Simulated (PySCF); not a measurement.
**CH5GaO (SMILES C[O][GaH2]): levels of theory compared**

Wanted: a comparison of 5 runs (HF/def2-SVP, M06-2X/def2-SVP, TPSS/def2-SVPD, PBE/aug-cc-pVDZ, MP2/def2-SVP) of CH5GaO. Input form: a Python script.

The calculation is run with PySCF 2.14.0.

### 1 The molecule

CH5GaO has 8 atoms, charge 0, and is taken as a singlet. SMILES: `C[O][GaH2]`. The shape is that of a PBE0-D4/def2-TZVP optimisation.

Bond lengths: C1–O2 1.402 Å, O2–Ga3 1.782 Å, C1–H4 1.096 Å, C1–H5 1.099 Å, C1–H6 1.096 Å, Ga3–H7 1.565 Å, Ga3–H8 1.555 Å. Angles: C1–O2–Ga3 123.8°, O2–C1–H4 110.0°, O2–C1–H5 113.2°, O2–C1–H6 110.0°, O2–Ga3–H7 115.8°, O2–Ga3–H8 113.9°, H4–C1–H5 107.8°, H4–C1–H6 107.8°, H5–C1–H6 107.8°, H7–Ga3–H8 130.3°.

### 2 Energy and forces at HF/def2-SVP (run 1)

Input file start.xyz:

```xyz
8

C     -0.616800     0.972600    -0.422900
O     -0.705300    -0.273500     0.213500
Ga     0.703200    -1.302000     0.579300
H     -1.200200     0.962000    -1.350600
H      0.414200     1.256200    -0.676600
H     -1.030600     1.754200     0.224300
H      2.093900    -0.732800     0.142900
H      0.341700    -2.636700     1.290100
```

Input file input.py:

```python
# C[O][GaH2]
import pyscf.grad
from pyscf import gto, scf

mol = gto.Mole()
mol.atom = 'start.xyz'
mol.max_memory = 1860
mol.basis = 'def2-svp'
mol.verbose = 4
mol.build()

myscf = scf.RHF(mol)
myscf.conv_tol = 1e-10
myscf.kernel()
if not myscf.converged:
    myscf = myscf.newton().run(myscf.mo_coeff, myscf.mo_occ)

etot = myscf.e_tot
print('Final energy', etot)
grad = myscf.Gradients().kernel()
myscf.analyze()
```

The run is started by

```
$ OMP_NUM_THREADS=1 python input.py
```

Standard output:

```text
PySCF version 2.14.0

[... 88 lines left out ...]
MO #5   energy= -42.4968333171692  occ= 2
[... 15 lines left out ...]
MO #21  energy= -0.594341561792023 occ= 2
[... 15 lines left out ...]
MO #37  energy= 0.483498723040749  occ= 0
[... 15 lines left out ...]
MO #53  energy= 1.34847045739588   occ= 0
[... 15 lines left out ...]
MO #69  energy= 2.22799531971386   occ= 0
[... 15 lines left out ...]
MO #85  energy= 3.78373147143393   occ= 0
[... 96 lines left out ...]
Dipole moment(X, Y, Z, Debye):  1.39509,  0.28194, -0.29207
```

Run time: 21 s. Hardware: 1 thread of Intel Xeon at 2.50GHz (Skylake/Cascade Lake), shared host; peak memory 0.17 GiB.

### 3 Energy and forces at M06-2X/def2-SVP (run 2)

Input file calc.py:

```python
import pyscf.grad
from pyscf import gto, dft

mol = gto.M(
    atom='''
C     -0.616800     0.972600    -0.422900
O     -0.705300    -0.273500     0.213500
Ga     0.703200    -1.302000     0.579300
H     -1.200200     0.962000    -1.350600
H      0.414200     1.256200    -0.676600
H     -1.030600     1.754200     0.224300
H      2.093900    -0.732800     0.142900
H      0.341700    -2.636700     1.290100
''',
    max_memory=1860,
    verbose=4,
    basis='def2-svp',
)

mf = dft.RKS(mol, xc='m06-2x')
mf.grids.level = 5
mf.conv_tol = 1e-10
mf.kernel()
if not mf.converged:
    mf = mf.newton().run(mf.mo_coeff, mf.mo_occ)

e_final = mf.e_tot
print(f'total energy: {e_final:.8f} hartree')
grad = mf.Gradients().kernel()
mf.analyze()
```

The run is started by

```
$ OMP_NUM_THREADS=1 python calc.py
```

Standard output:

```text
PySCF version 2.14.0

[... 104 lines left out ...]
MO #5   energy= -41.3760148557286  occ= 2
[... 15 lines left out ...]
MO #21  energy= -0.499611037904946 occ= 2
[... 15 lines left out ...]
MO #37  energy= 0.361693916544516  occ= 0
[... 15 lines left out ...]
MO #53  energy= 1.13630772570982   occ= 0
[... 15 lines left out ...]
MO #69  energy= 1.9637167054601    occ= 0
[... 15 lines left out ...]
MO #85  energy= 3.41920834372907   occ= 0
[... 96 lines left out ...]
Dipole moment(X, Y, Z, Debye):  1.11351,  0.37937, -0.31075
```

Wall time 86 s (1 thread of Intel Xeon at 2.50GHz (Skylake/Cascade Lake), shared host); peak memory 0.87 GiB.

### 4 Energy and forces at TPSS/def2-SVPD (run 3)

Input file run.py:

```python
from pyscf import gto, dft

mol = gto.M(
    atom='''
C     -0.616800     0.972600    -0.422900
O     -0.705300    -0.273500     0.213500
Ga     0.703200    -1.302000     0.579300
H     -1.200200     0.962000    -1.350600
H      0.414200     1.256200    -0.676600
H     -1.030600     1.754200     0.224300
H      2.093900    -0.732800     0.142900
H      0.341700    -2.636700     1.290100
''',
    basis='def2-svpd',
    max_memory=1860,
    verbose=4,
)

myscf = dft.RKS(mol, xc='tpss')
myscf.conv_tol = 1e-10
myscf.grids.level = 5
myscf.kernel()
if not myscf.converged:
    myscf = myscf.newton().run(myscf.mo_coeff, myscf.mo_occ)

energy = myscf.e_tot
print('Final energy', energy)
grad = myscf.nuc_grad_method().kernel()
dip = myscf.dip_moment()
pop, q = myscf.mulliken_pop()
```

The run is started by

```
$ OMP_NUM_THREADS=1 python run.py
```

Standard output:

```text
PySCF version 2.14.0

[... 81 lines left out ...]
converged SCF energy = -2040.87947908794
Final energy -2040.8794790879367
[... 12 lines left out ...]
Dipole moment(X, Y, Z, Debye):  0.95964,  0.34811, -0.27845
[... 130 lines left out ...]
charge of    7H =      0.02415
```

It took 2.2 min on 1 thread of Intel Xeon at 2.50GHz (Skylake/Cascade Lake), shared host; peak memory 1.3 GiB.

Run 4 isn't shown in full; the table further down has it.

### 5 Energy and forces at MP2/def2-SVP (run 5)

Input file input.py:

```python
import pyscf.grad
from pyscf import gto, mp

mol = gto.M(
    atom='''
C       -0.616800       0.972600      -0.422900
O       -0.705300      -0.273500       0.213500
Ga       0.703200      -1.302000       0.579300
H       -1.200200       0.962000      -1.350600
H        0.414200       1.256200      -0.676600
H       -1.030600       1.754200       0.224300
H        2.093900      -0.732800       0.142900
H        0.341700      -2.636700       1.290100
''',
    max_memory=1860,
    charge=0,
    verbose=3,
    basis='def2-svp',
)

mf = mol.RHF()
mf.conv_tol = 1e-10
mf.kernel()
if not mf.converged:
    mf = mf.newton().run(mf.mo_coeff, mf.mo_occ)

pt = mp.MP2(mf, frozen=11).run()
etot = pt.e_tot
print('Final energy', etot)
grad = pt.Gradients().kernel()
mf.analyze()
```

The run is started by

```
$ OMP_NUM_THREADS=1 python input.py
```

Standard output:

```text
converged SCF energy = -2038.5498264122
[... 21 lines left out ...]
MO #10  energy= -4.49331340364084  occ= 2
[... 14 lines left out ...]
MO #25  energy= -0.426205616782341 occ= 2
[... 14 lines left out ...]
MO #40  energy= 0.594445240243937  occ= 0
[... 14 lines left out ...]
MO #55  energy= 1.60347230682821   occ= 0
[... 14 lines left out ...]
MO #70  energy= 2.3781532061358    occ= 0
[... 14 lines left out ...]
MO #85  energy= 3.78373147143393   occ= 0
[... 9 lines left out ...]
Dipole moment(X, Y, Z, Debye):  1.39509,  0.28194, -0.29207
```

It took 29 s on 1 thread of Intel Xeon at 2.50GHz (Skylake/Cascade Lake), shared host; peak memory 0.73 GiB.

### 6 Overview of the runs

```
run            level  integration grid  frozen core orbitals   energy (Eh)  dipole moment (D) of the reference  HOMO energy (eV)  LUMO energy (eV)  wall time
  1      HF/def2-SVP                 –                     –  -2038.549826                                1.45            -11.60              1.61       21 s
  2  M06-2X/def2-SVP                 5                     –  -2040.789578                                1.22             -9.25             -0.55       86 s
  3   TPSS/def2-SVPD                 5                     –  -2040.879479                                1.06             -6.58             -1.85    2.2 min
  4  PBE/aug-cc-pVDZ                 5                     –  -2040.729811                                0.99             -6.45             -2.06    2.4 min
  5     MP2/def2-SVP                 –                    11  -2039.099044                                1.45            -11.60              1.61       29 s
```

### 7 Results

| quantity | value |
| --- | --- |
| run 5: total energy | -2039.09904 Eh |
| run 5: dipole moment (Hartree–Fock density) | 1.45 D |
| run 5: HOMO energy (Hartree–Fock orbitals) | -11.60 eV |
| run 5: LUMO energy (Hartree–Fock orbitals) | 1.61 eV |
| run 5: HOMO–LUMO gap (Hartree–Fock orbitals) | 13.21 eV |
| run 5: correlation energy (11 core orbitals frozen) | -549.2 mEh |
| run 5: largest force on an atom | 0.228 eV/Å |

In words: Over runs 1, 2, 3, 4 the dipole moment (its size) runs from 0.99 D (PBE/aug-cc-pVDZ) to 1.45 D (HF/def2-SVP). The two ends differ in method and basis. Over runs 1, 2, 3, 4 the HOMO–LUMO gap runs from 4.40 eV (PBE/aug-cc-pVDZ) to 13.21 eV (HF/def2-SVP). Totals of different functionals can't be ranked against each other. All runs together took 6.9 min, the longest 2.4 min.
